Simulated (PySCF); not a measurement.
**C2H7BCl2Si: core binding energies at several levels of theory**

How much do the core binding energies of C2H7BCl2Si (`CC[SiH2]B(Cl)Cl`) depend on the level of theory, and what does each level cost?

Computed with PySCF 2.14.0, with density-fitted response routines of our own, on a single molecule in the gas phase. Atoms are numbered from 0 throughout.

## Step 1: Starting geometry

13 atoms, charge 0, multiplicity 1; geometry from: GFN2-xTB. The atoms were then displaced at random by about 0.01 Å, so the start is not that level's minimum.

Bonds of the start (Å): C0–C1 1.50, C1–Si2 1.90, Si2–B3 2.03, B3–Cl4 1.71, B3–Cl5 1.72, C0–H6 1.09, C0–H7 1.11, C0–H8 1.08, C1–H9 1.09, C1–H10 1.08, Si2–H11 1.48, Si2–H12 1.46.

## Step 2: Optimising the geometry at PBE0-D3(BJ)/def2-SVP

The job: settings as JSON, then the geometry in Å.

```
{"job": {"xc": "PBE0", "basis": "def2-SVP", "d3": "d3bj", "grid": 1, "shake": 0.01, "kind": "geom"}, "charge": 0, "multiplicity": 1}
C     -1.447670     0.397760    -0.663420
C     -0.883870    -0.783310     0.061340
Si     0.696030    -0.353510     1.025080
B      2.054170     0.527850    -0.197780
Cl     3.114570    -0.402390    -1.162740
Cl     2.076170     2.240480    -0.402480
H     -2.379750     0.148810    -1.179980
H     -1.677510     1.231570     0.025710
H     -0.770970     0.813060    -1.388800
H     -1.626840    -1.182030     0.759740
H     -0.675820    -1.571410    -0.651010
H      0.334860     0.513140     2.166380
H      1.192450    -1.596900     1.597640
```

Started as:

```
> OMP_NUM_THREADS=1 python probes_run.py task.json out
```

One launch serves the whole session: the jobs run in the order shown.

What it wrote:

```text
step   0  E = -1314.24301004  max force = 0.017369
step   1  E = -1314.24735619  max force = 0.005466
step   2  E = -1314.24763277  max force = 0.001987
step   3  E = -1314.24767290  max force = 0.000464
step   4  E = -1314.24768107  max force = 0.000313
optimisation converged
```

It took 34 s on 1 thread of Arm Neoverse V2, shared host; peak memory 0.51 GiB.

Step by step:

```csv
step,energy from step 0 (eV),largest force component (eV/Å)
0,0.0000,0.8932
1,-0.1183,0.2811
2,-0.1258,0.1022
3,-0.1269,0.0239
4,-0.1271,0.0161
```

Close pairs (by a distance rule), those that changed most:

```csv
bond,before (Å),after (Å),change (Å)
B3–Cl4,1.709,1.751,+0.042
Si2–H12,1.456,1.497,+0.041
C0–C1,1.496,1.526,+0.030
B3–Cl5,1.725,1.752,+0.027
C0–H8,1.075,1.102,+0.026
C1–H10,1.083,1.104,+0.021
Si2–H11,1.478,1.498,+0.020
C1–H9,1.095,1.104,+0.009
```

The next job starts from the end point, and lists it.

```csv
at the end point,value
point group (found at 0.08 Å tolerance),C1
"rotational constants (GHz, main isotopes)","2.028, 1.132, 0.913"
dipole moment (D),1.04
```

## Step 3: Core-electron binding energies: SCAN, X2C

The job: settings as JSON, then the geometry in Å.

```
{"job": {"kind": "xps"}, "charge": 0, "multiplicity": 1}
C     -0.831274     0.564004    -1.078049
C     -0.236340    -0.659318    -0.387281
Si     1.333137    -0.307858     0.617693
B      2.694377     0.523975    -0.626178
Cl     3.736858    -0.483106    -1.609149
Cl     2.783231     2.259307    -0.850582
H     -1.754804     0.311645    -1.622516
H     -1.082260     1.356589    -0.355284
H     -0.132477     1.004314    -1.806872
H     -0.970017    -1.112441     0.301463
H      0.011768    -1.443462    -1.123017
H      1.022891     0.630421     1.743063
H      1.864558    -1.586086     1.187108
```

With the program's defaults for keys left out, this is: delta-SCF UKS SCAN, pcX-2 on the ionised atom, pcseg-1 elsewhere, spin-free X2C.

What it wrote:

```text
ground state, core basis on atom 0 (C), 162 functions
  cycle   1  E = -1318.27082887  |g| = 4.68e-01
  cycle   2  E = -1318.18786022  |g| = 7.02e-01
  cycle   3  E = -1318.32975018  |g| = 8.00e-02
  cycle   4  E = -1318.33162467  |g| = 3.25e-02
  cycle   5  E = -1318.33189483  |g| = 1.25e-02
  cycle   6  E = -1318.33194082  |g| = 2.84e-03
  cycle   7  E = -1318.33193773  |g| = 1.06e-03
  cycle   8  E = -1318.33194055  |g| = 2.61e-04
  E(ground) = -1318.37762831 Eh
hole in C 1s of atom 0
  cycle   1  E = -1307.08377428  |g| = 1.50e+00
  cycle   2  E = -1306.50517133  |g| = 1.75e+00
  cycle   3  E = -1307.60726145  |g| = 3.05e-01
  cycle   4  E = -1307.64329945  |g| = 6.19e-02
  cycle   5  E = -1307.64451372  |g| = 3.22e-02
  cycle   6  E = -1307.64503320  |g| = 1.26e-02
  cycle   7  E = -1307.64512689  |g| = 5.35e-03
  cycle   8  E = -1307.64514461  |g| = 2.23e-03
  cycle   9  E = -1307.64514828  |g| = 1.14e-03
  cycle  10  E = -1307.64514941  |g| = 3.81e-04
  E(ion) = -1307.68978769 Eh   <S^2> = 0.7690   hole on atom = 1.000   binding energy = 290.831 eV
ground state, core basis on atom 1 (C), 162 functions
  cycle   1  E = -1318.33264958  |g| = 5.87e-02
  cycle   2  E = -1318.33259508  |g| = 2.46e-02
  cycle   3  E = -1318.33263043  |g| = 2.15e-02
  cycle   4  E = -1318.33274609  |g| = 2.44e-03
  cycle   5  E = -1318.33274639  |g| = 4.02e-04
  E(ground) = -1318.37879227 Eh
hole in C 1s of atom 1
  cycle   1  E = -1307.08305260  |g| = 1.51e+00
  cycle   2  E = -1306.35226468  |g| = 1.86e+00
  cycle   3  E = -1307.61846305  |g| = 3.25e-01
  cycle   4  E = -1307.66097185  |g| = 7.63e-02
  cycle   5  E = -1307.66314417  |g| = 3.00e-02
  cycle   6  E = -1307.66353053  |g| = 1.54e-02
  cycle   7  E = -1307.66366272  |g| = 6.14e-03
  cycle   8  E = -1307.66368783  |g| = 1.47e-03
  cycle   9  E = -1307.66368839  |g| = 8.62e-04
  cycle  10  E = -1307.66368927  |g| = 3.60e-04
  E(ion) = -1307.70766898 Eh   <S^2> = 0.7697   hole on atom = 1.000   binding energy = 290.376 eV
ground state, core basis on atom 2 (Si), 173 functions
  cycle   1  E = -1318.42538823  |g| = 2.86e-01
  cycle   2  E = -1318.42542837  |g| = 3.32e-02
  cycle   3  E = -1318.42536459  |g| = 2.85e-02
  cycle   4  E = -1318.42552191  |g| = 8.44e-03
  cycle   5  E = -1318.42553937  |g| = 9.50e-04
  cycle   6  E = -1318.42553951  |g| = 1.52e-04
  E(ground) = -1318.42986947 Eh
hole in Si 1s of atom 2
  cycle   1  E = -1249.50699631  |g| = 4.35e+00
  cycle   2  E = -1249.57697152  |g| = 2.15e+00
  cycle   3  E = -1250.17502801  |g| = 7.86e-01
  cycle   4  E = -1250.48893140  |g| = 3.79e-01
  cycle   5  E = -1250.56137902  |g| = 1.52e-01
  cycle   6  E = -1250.57515553  |g| = 3.11e-02
  cycle   7  E = -1250.57559563  |g| = 1.28e-02
  cycle   8  E = -1250.57567829  |g| = 4.99e-03
  cycle   9  E = -1250.57568996  |g| = 1.38e-03
  cycle  10  E = -1250.57569184  |g| = 3.48e-04
  E(ion) = -1250.58619623 Eh   <S^2> = 0.7524   hole on atom = 1.000   binding energy = 1846.120 eV
hole in Si 2p of atom 2
  cycle   1  E = -1314.16473124  |g| = 1.24e+00
  cycle   2  E = -1313.98485696  |g| = 1.14e+00
  cycle   3  E = -1314.43094587  |g| = 3.15e-01
  cycle   4  E = -1314.48427430  |g| = 1.46e-01
  cycle   5  E = -1314.49537277  |g| = 4.97e-02
  cycle   6  E = -1314.49691129  |g| = 8.74e-03
  cycle   7  E = -1314.49694411  |g| = 4.23e-03
  cycle   8  E = -1314.49695345  |g| = 1.16e-03
  cycle   9  E = -1314.49695619  |g| = 3.34e-04
  E(ion) = -1314.51111881 Eh   <S^2> = 0.7522   hole on atom = 1.002   binding energy = 106.635 eV
  2p3/2 = 106.420 eV   2p1/2 = 107.043 eV
ground state, core basis on atom 3 (B), 162 functions
  cycle   1  E = -1318.32605457  |g| = 6.16e-02
  cycle   2  E = -1318.32478934  |g| = 7.79e-02
  cycle   3  E = -1318.32658577  |g| = 1.78e-02
  cycle   4  E = -1318.32667787  |g| = 2.86e-03
  cycle   5  E = -1318.32668393  |g| = 3.52e-04
  E(ground) = -1318.37532166 Eh
hole in B 1s of atom 3
  cycle   1  E = -1310.61813142  |g| = 1.17e+00
  cycle   2  E = -1308.01929092  |g| = 2.34e+00
  cycle   3  E = -1310.93370583  |g| = 4.24e-01
  cycle   4  E = -1310.85653032  |g| = 5.09e-01
  cycle   5  E = -1311.04141574  |g| = 1.32e-01
  cycle   6  E = -1311.05517626  |g| = 5.62e-02
  cycle   7  E = -1311.05723928  |g| = 1.44e-02
  cycle   8  E = -1311.05741437  |g| = 7.03e-03
  cycle   9  E = -1311.05745957  |g| = 5.48e-03
  cycle  10  E = -1311.05748429  |g| = 3.92e-03
  cycle  11  E = -1311.05749944  |g| = 1.49e-03
  cycle  12  E = -1311.05750349  |g| = 3.31e-04
  E(ion) = -1311.10137234 Eh   <S^2> = 0.8719   hole on atom = 1.000   binding energy = 197.934 eV
ground state, core basis on atom 4 (Cl), 173 functions
  cycle   1  E = -1318.51836249  |g| = 4.86e-01
  cycle   2  E = -1318.51843691  |g| = 5.41e-02
  cycle   3  E = -1318.51805472  |g| = 5.73e-02
  cycle   4  E = -1318.51868191  |g| = 1.67e-02
  cycle   5  E = -1318.51876147  |g| = 2.05e-03
  cycle   6  E = -1318.51876549  |g| = 3.27e-04
  E(ground) = -1318.54810882 Eh
hole in Cl 1s of atom 4
  cycle   1  E = -1213.29798406  |g| = 5.47e+00
  cycle   2  E = -1213.19187336  |g| = 2.37e+00
  cycle   3  E = -1213.74239189  |g| = 1.14e+00
  cycle   4  E = -1214.44666975  |g| = 3.99e-01
  cycle   5  E = -1214.51313482  |g| = 2.34e-01
  cycle   6  E = -1214.54482772  |g| = 5.09e-02
  cycle   7  E = -1214.54603906  |g| = 2.22e-02
  cycle   8  E = -1214.54633318  |g| = 3.46e-03
  cycle   9  E = -1214.54633677  |g| = 1.92e-03
  cycle  10  E = -1214.54633891  |g| = 6.42e-04
  cycle  11  E = -1214.54633878  |g| = 2.26e-04
  E(ion) = -1214.58302229 Eh   <S^2> = 0.7520   hole on atom = 1.000   binding energy = 2829.034 eV
hole in Cl 2p of atom 4
  cycle   1  E = -1310.43355748  |g| = 1.70e+00
  cycle   2  E = -1309.96146841  |g| = 1.52e+00
  cycle   3  E = -1310.69666459  |g| = 5.35e-01
  cycle   4  E = -1310.86170207  |g| = 2.58e-01
  cycle   5  E = -1310.89785388  |g| = 8.14e-02
  cycle   6  E = -1310.90123581  |g| = 2.29e-02
  cycle   7  E = -1310.90149275  |g| = 9.12e-03
  cycle   8  E = -1310.90153483  |g| = 3.44e-03
  cycle   9  E = -1310.90154095  |g| = 6.89e-04
  cycle  10  E = -1310.90154324  |g| = 3.53e-04
  E(ion) = -1310.93936869 Eh   <S^2> = 0.7517   hole on atom = 1.001   binding energy = 207.044 eV
  2p3/2 = 206.457 eV   2p1/2 = 208.111 eV
```

Wall time 46 s (1 thread of Arm Neoverse V2, shared host); peak memory 0.71 GiB.

The holes in one table. −ε is the ground-state orbital energy:

```csv
hole,stands for,environment,ΔSCF (eV; 2p as the shell's mean),−ε (eV),⟨S²⟩
C1s on C0,C0,methyl carbon,290.83,273.7,0.769
C1s on C1,C1,sp3 CH2 bonded to Si,290.38,273.8,0.770
Si1s on Si2,Si2,"silicon bonded to C, B, 2 H",1846.12,1793.2,0.752
Si2p on Si2,Si2,"silicon bonded to C, B, 2 H",106.63,96.0,0.752
B1s on B3,B3,"boron bonded to 2 Cl, Si",197.93 (doubtful),182.8,0.872
Cl1s on Cl4,"Cl4, Cl5",chlorine bonded to B,2829.03,2764.2,0.752
Cl2p on Cl4,"Cl4, Cl5",chlorine bonded to B,207.01,194.0,0.752
```

Each hole run stands for the others of its class of like atoms.

Doubtful: the ion did not converge, its hole moved, or its ⟨S²⟩ is well above 0.75.

With the spin-orbit splitting: Si2 2p3/2 106.42, 2p1/2 107.04 eV; Cl4 2p3/2 206.46, 2p1/2 208.11 eV. The table gives each 2p level as the mean over the whole 2p shell (two parts 2p3/2, one part 2p1/2), which differs a little from the single hole in the log.

(Part 1 of 4 ends here.)
